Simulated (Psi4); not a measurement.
# HF/3-21G run of CHClInNO (SMILES O=C=[N][InH][Cl])

What is the energy change on altering one bond length of CHClInNO at HF/3-21G? 

The results are computed with Psi4 1.11.

5 further runs of the same task are left out: 3 that didn't finish, 2 set aside as unsound or not needed. Runs told in other sessions of the task aren't counted.

**1. The system as given**

CHClInNO: 6 atoms, total charge 0, spin state singlet. As SMILES, `O=C=[N][InH][Cl]`. The shape is that of a PBE0-D4/def2-TZVP optimisation. This is one conformer, not always the lowest.

Bond lengths: O1–C2 1.166 Å, C2–N3 1.205 Å, N3–In4 2.019 Å, In4–Cl5 2.315 Å, In4–H6 1.687 Å. Angles: O1–C2–N3 176.3°, C2–N3–In4 136.4°, N3–In4–Cl5 111.3°, N3–In4–H6 123.4°, Cl5–In4–H6 125.3°.

**2. A single-point energy at HF/3-21G**

chclinno.dat

```
memory 2.2 GB

molecule geom {
  0 1
  O      3.07647413    -4.38492050     0.10979309
  C      1.69432844    -2.77959816     0.71677312
  N      0.25832556    -1.18466931     1.47795480
  In    -1.40633418     1.94244948     0.05914843
  Cl    -0.23999522     2.61160150    -4.10448514
  H     -3.38279874     3.79513698     1.74081571
  units au
  symmetry c1
}

set {
  reference     rhf
  puream        true
  e_convergence 1e-09
  d_convergence 1e-08
  scf_type      pk
}

e, wfn = energy('hf/3-21G', return_wfn=True)
oeprop(wfn, 'QUADRUPOLE', 'MAYER_INDICES', 'MULLIKEN_CHARGES')
```

The run is started by

```bash
$ psi4 -n 1 chclinno.dat chclinno.out
```

chclinno.out:

```text
[...]
  Running in c1 symmetry.
[...]
  Nuclear repulsion =  502.371084282607967
[...]
  Multiplicity = 1
[...]
  Nalpha       = 44
  Nbeta        = 44
[...]
    Number of basis functions: 73
[...]
   @RHF iter   1: -6338.63830940619846   -3.74090e+00   9.59346e-03 ADIIS/DIIS
[...]
   @RHF iter  13: -6338.95022893553778    9.09495e-13   3.77371e-09 DIIS
[...]
    Orbital Energies [Eh]
    ---------------------
    Doubly Occupied:
       1A   -991.779895     2A   -148.748951     3A   -138.180863
       4A   -138.179908     5A   -138.179417     6A   -104.090629
       7A    -29.630476     8A    -25.173062     9A    -25.169238
      10A    -25.167502    11A    -20.507085    12A    -17.574058
      13A    -17.573090    14A    -17.571518    15A    -17.569640
      16A    -17.568749    17A    -15.504484    18A    -11.350144
      19A    -10.483912    20A     -7.946906    21A     -7.944023
      22A     -7.943834    23A     -5.075285    24A     -3.547658
      25A     -3.544365    26A     -3.540313    27A     -1.471944
      28A     -1.256026    29A     -1.189126    30A     -1.174755
      31A     -1.173091    32A     -1.170411    33A     -1.166285
      34A     -1.060286    35A     -0.717517    36A     -0.673248
[...]
  @RHF Final Energy: -6338.95022893553778
   => Energetics <=
    Nuclear Repulsion Energy =            502.3710842826079670
    One-Electron Energy =               -9753.3003818846555077
    Two-Electron Energy =                2911.9790686665096473
    Total Energy =                      -6338.9502289355386893
[...]
 Multipole Moments:
 ------------------------------------------------------------------------------------
     Multipole            Electronic (a.u.)      Nuclear  (a.u.)        Total (a.u.)
 ------------------------------------------------------------------------------------
 L = 1.  Multiply by 2.5417464519 to convert [e a0] to [Debye]
 Dipole X            :         -6.9661743            5.9459411           -1.0202332
 Dipole Y            :          8.0239707           -7.1342972            0.8896735
 Dipole Z            :          3.1748862           -2.1971629            0.9777233
 Magnitude           :                                                    1.6698316
 L = 2.  Multiply by 1.3450342976 to convert [e a0^2] to [Debye ang]
 Quadrupole XX       :       -226.3828695          185.1556763          -41.2271932
 Quadrupole XY       :        264.2398214         -258.4782117            5.7616097
[...]
  Mulliken Charges: (a.u.)
   Center  Symbol    Alpha    Beta     Spin     Total
       1     O     4.29369  4.29369  0.00000 -0.58738
       2     C     2.52413  2.52413  0.00000  0.95174
       3     N     3.96207  3.96207  0.00000 -0.92414
       4    IN    23.84875 23.84875  0.00000  1.30250
       5    CL     8.78046  8.78046  0.00000 -0.56093
       6     H     0.59090  0.59090  0.00000 -0.18179
   Total alpha = 44.00000, Total beta = 44.00000, Total charge =  0.00000
  Mayer Bond Indices:
[...]
```

Run time: 1.6 s. Hardware: 1 thread of Intel Xeon 6975P-C (Granite Rapids), shared host; peak memory 0.23 GiB.

**3. The distorted shape: energy and gradient at HF/3-21G**

chclinno.xyz

```xyz
6
CHClInNO
O      1.941769    -2.614519    -0.208869
C      1.210369    -1.765019     0.112331
N      0.450469    -0.921019     0.515131
In    -0.430431     0.733781    -0.235669
Cl     0.186769     1.087881    -2.438969
H     -1.790100     2.008300     0.921200
```

chclinno.py

```python
import psi4

psi4.set_memory('2200 MB')
psi4.set_num_threads(1)
psi4.set_output_file('chclinno.out', False)

with open('chclinno.xyz') as f:
    atoms = ''.join(f.readlines()[2:])
mol = psi4.geometry('0 1\n' + atoms + 'symmetry c1\nno_reorient\nno_com')

psi4.set_options({
    'basis': '3-21G',
    'reference': 'rhf',
    'puream': True,
    'e_convergence': 1e-09,
    'd_convergence': 1e-08,
    'scf_type': 'pk',
})

result = psi4.gradient('scf')
print('gradient / Eh bohr^-1')
print(result.np.round(6))
for k, v in sorted(psi4.core.scalar_variables().items()):
    print(f'{k:45s} {v:18.10f}')
```

The run is started by

```bash
$ python chclinno.py
```

chclinno.out:

```text
[...]
  Running in c1 symmetry.
[...]
  Nuclear repulsion =  498.287831024536445
[...]
  Multiplicity = 1
[...]
  Nalpha       = 44
  Nbeta        = 44
[...]
    Number of basis functions: 73
[...]
   @RHF iter   1: -6338.53278877839057   -3.86315e+00   9.83189e-03 DIIS/ADIIS
[...]
   @RHF iter  12: -6338.91825692004750   -8.18545e-12   9.92462e-09 DIIS
[...]
    Orbital Energies [Eh]
    ---------------------
    Doubly Occupied:
       1A   -991.801219     2A   -148.769290     3A   -138.201273
       4A   -138.200377     5A   -138.200050     6A   -104.099554
       7A    -29.649772     8A    -25.192154     9A    -25.188614
      10A    -25.187263    11A    -20.512380    12A    -17.593288
      13A    -17.592287    14A    -17.591306    15A    -17.589611
      16A    -17.588715    17A    -15.511131    18A    -11.356063
      19A    -10.492685    20A     -7.955672    21A     -7.952698
      22A     -7.952510    23A     -5.091402    24A     -3.564305
      25A     -3.560520    26A     -3.555863    27A     -1.476882
      28A     -1.263067    29A     -1.203753    30A     -1.190273
      31A     -1.185389    32A     -1.182414    33A     -1.180125
      34A     -1.068727    35A     -0.721974    36A     -0.676889
[...]
  @RHF Final Energy: -6338.91825692004750
   => Energetics <=
    Nuclear Repulsion Energy =            498.2878310245364446
    One-Electron Energy =               -9744.1136414448901633
    Two-Electron Energy =                2906.9075535003062214
    Total Energy =                      -6338.9182569200474973
[...]
 Multipole Moments:
 ------------------------------------------------------------------------------------
     Multipole            Electronic (a.u.)      Nuclear  (a.u.)        Total (a.u.)
 ------------------------------------------------------------------------------------
 L = 1.  Multiply by 2.5417464519 to convert [e a0] to [Debye]
 Dipole X            :        -12.6158754           11.7985107           -0.8173647
 Dipole Y            :        -34.2630037           34.9677700            0.7047664
 Dipole Z            :         94.3000347          -93.5038433            0.7961914
 Magnitude           :                                                    1.3411567
[...]
  -Total Gradient:
     Atom            X                  Y                   Z
    ------   -----------------  -----------------  -----------------
       1       -0.003770847105     0.003798275543     0.002666706379
       2        0.017239846459    -0.012369833663    -0.021267387404
       3       -0.014511540273     0.006749849998     0.024557892465
       4        0.043382752354    -0.025547731712    -0.064243107771
       5       -0.006375830874    -0.006060432874     0.027129253676
       6       -0.035964381186     0.033429873372     0.031156642662
[...]
```

Standard output:

```text
gradient / Eh bohr^-1
[[-0.003771  0.003798  0.002667]
 [ 0.01724  -0.01237  -0.021267]
 [-0.014512  0.00675   0.024558]
 [ 0.043383 -0.025548 -0.064243]
 [-0.006376 -0.00606   0.027129]
 [-0.035964  0.03343   0.031157]]
CURRENT ENERGY                                  -6338.9182569200
CURRENT REFERENCE ENERGY                        -6338.9182569200
DD SOLVATION ENERGY                                 0.0000000000
HF KINETIC ENERGY                                6350.1342968560
HF POTENTIAL ENERGY                            -12689.0525537761
HF TOTAL ENERGY                                 -6338.9182569200
HF VIRIAL RATIO                                     1.9982337319
NUCLEAR REPULSION ENERGY                          498.2878310245
ONE-ELECTRON ENERGY                             -9744.1136414449
PCM POLARIZATION ENERGY                             0.0000000000
PE ENERGY                                           0.0000000000
SCF ITERATION ENERGY                            -6338.9182569200
SCF ITERATIONS                                     12.0000000000
SCF TOTAL ENERGY                                -6338.9182569200
TWO-ELECTRON ENERGY                              2906.9075535003
```

Wall time 2.6 s (1 thread of Intel Xeon 6975P-C (Granite Rapids), shared host); peak memory 0.23 GiB.

**4. What came out**

Level: HF/3-21G.

```
                                                          quantity           value
                                         first shape: total energy  -6338.95023 Eh
                                        first shape: dipole moment          4.24 D
                                          first shape: HOMO energy       -11.49 eV
                                          first shape: LUMO energy         0.47 eV
                                        first shape: HOMO–LUMO gap        11.96 eV
                                     distorted shape: total energy  -6338.91826 Eh
                                    distorted shape: dipole moment          3.41 D
                                      distorted shape: HOMO energy       -11.50 eV
                                      distorted shape: LUMO energy         0.35 eV
                                    distorted shape: HOMO–LUMO gap        11.85 eV
                         distorted shape: largest force on an atom      4.197 eV/Å
energy change with the In4–H6 bond stretched from 1.687 to 2.194 Å        0.870 eV
```

With the In4–H6 bond stretched from 1.687 to 2.194 Å the energy rises by 0.87 eV (83.9 kJ/mol). The first shape isn't relaxed at this level, so the change isn't measured from a minimum. Relativity is left out (first shape) although the molecule holds a heavy atom. With no_com the log's rotational constants are taken about the origin, not the centre of mass, so they aren't the molecule's. Relativity is left out (distorted shape) although the molecule holds a heavy atom.
